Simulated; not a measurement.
# CH4BOS: atomisation energy in Python

Aim: an atomisation energy, for CH4BOS, run from a script. SMILES: CO[B]S.

All numbers are computed with an electronic-structure code, driven from Python. Level of theory: MP2/def2-SVP.

### Step 1. Starting point

Bond lengths: C1–O2 1.340 Å, O2–B3 1.449 Å, B3–S4 1.870 Å, C1–H5 1.139 Å, C1–H6 1.155 Å, C1–H7 1.134 Å, S4–H8 1.434 Å. Angles: C1–O2–B3 107.8°, O2–C1–H5 111.6°, O2–C1–H6 115.2°, O2–C1–H7 113.5°, H5–C1–H6 104.1°, H5–C1–H7 105.6°, H6–C1–H7 105.9°, O2–B3–S4 123.2°, B3–S4–H8 90.4°.

No structure file is read: the coordinates are typed or built in the script.

### Step 2. Script

tae.py

```python
# -*- coding: utf-8 -*-
from collections import Counter
import logging
import sys

import dft as az

logging.basicConfig(stream=sys.stdout, format="[%(levelname)s] %(message)s")
log = logging.getLogger("calc")
log.setLevel(logging.INFO)


def single_point(molecule, charge=0, unpaired=0):
    calc = (
        molecule.calculation()
        .basis(gaussian="def2-SVP")
        .correlation("MP2")
    )
    if charge:
        calc = calc.charge(charge)
    if unpaired:
        calc = calc.spin("collinear", total=unpaired)
    return calc.run(threads=1).report["free_energy_ev"]

GEOMETRY = """
C    -0.44300   -0.04910   -0.98870
O     0.52620   -0.87720   -0.57670
B     1.29640   -0.18730    0.43860
S     0.96470   -0.36380    2.27050
H    -1.08440   -0.52650   -1.80020
H    -0.07820    0.93890   -1.46280
H    -1.16420    0.24800   -0.16540
H     0.07460    0.76000    2.22900
"""


def main():
    system = az.Crystal.molecule()
    for line in GEOMETRY.strip().splitlines():
        symbol, *xyz = line.split()
        system = system.atom(symbol, [float(v) for v in xyz])

    unpaired = {"C": 2, "O": 2, "B": 1, "S": 2, "H": 1}
    counts = Counter(site.symbol for site in system.cartesian_sites)
    atom_energy = {s: single_point(az.Crystal.molecule().atom(s, (0, 0, 0)), 0, unpaired[s]) for s in counts}
    whole = single_point(system, 0, 1)
    for s, e in atom_energy.items():
        log.info(f"{s:2s} x{counts[s]}  {e:14.5f} eV")
    log.info(f"CH4BOS: {whole:.5f} eV")
    split = sum(counts[s] * e for s, e in atom_energy.items()) - whole
    log.info(f"atomisation energy (no zero-point term): {23.060548 * split:.1f} kcal/mol, {split / sum(counts.values()):.3f} eV an atom")


if __name__ == "__main__":
    main()
```

### Step 3. Running it

Launch:

```
python tae.py
```

The program printed:

```text
[INFO] C  x1     -1025.74186 eV
[INFO] O  x1     -2035.99407 eV
[INFO] B  x1      -667.67019 eV
[INFO] S  x1    -10815.12283 eV
[INFO] H  x4       -13.58606 eV
[INFO] CH4BOS: -14626.47332 eV
[INFO] atomisation energy (no zero-point term): 636.5 kcal/mol, 3.450 eV an atom
```

Wall time 1.4 s (1 thread of Arm Neoverse V2, shared host); peak memory 0.21 GiB.

Lines on the test bed's own set-up are left out of the output.

A comment line of the script is reworded here; the code is as run.

### Step 4. Run by run

The 6 runs, in the order started:

```tsv
run	system	unpaired or total moment	energy (eV)	<S²>	iterations in all	CPU time (s)
1	C	2	-1025.7419	2.01	30	0.03
2	O	2	-2035.9941	2.01	28	0.03
3	B	1	-667.6702	0.76	42	0.03
4	S	2	-10815.1228	2.01	34	0.04
5	H	1	-13.5861	0.75	8	0.01
6	CH4BOS	1	-14626.4733	0.76	16	0.92
```

Totals carry meaning only in balanced differences at one level of theory.

### Step 5. Summary of results

```
                         quantity           value
atomisation energy, no zero point  636.5 kcal/mol
                    runs compared               6
```

In words: Zero-point motion and spin-orbit terms of the atoms are left out, and both would lower it. 636.5 kcal/mol from the electronic energies, without the zero-point term. What to keep in mind:
- The geometry is a force-field or estimated start, not a minimum of this method, and the basis set is short of its limit. All parts are taken at fixed geometry, without zero-point energy.
- The species is open-shell (spin multiplicity 2).
- In double-zeta sets correlated atomisation energies come out some 10 to 15 % low.
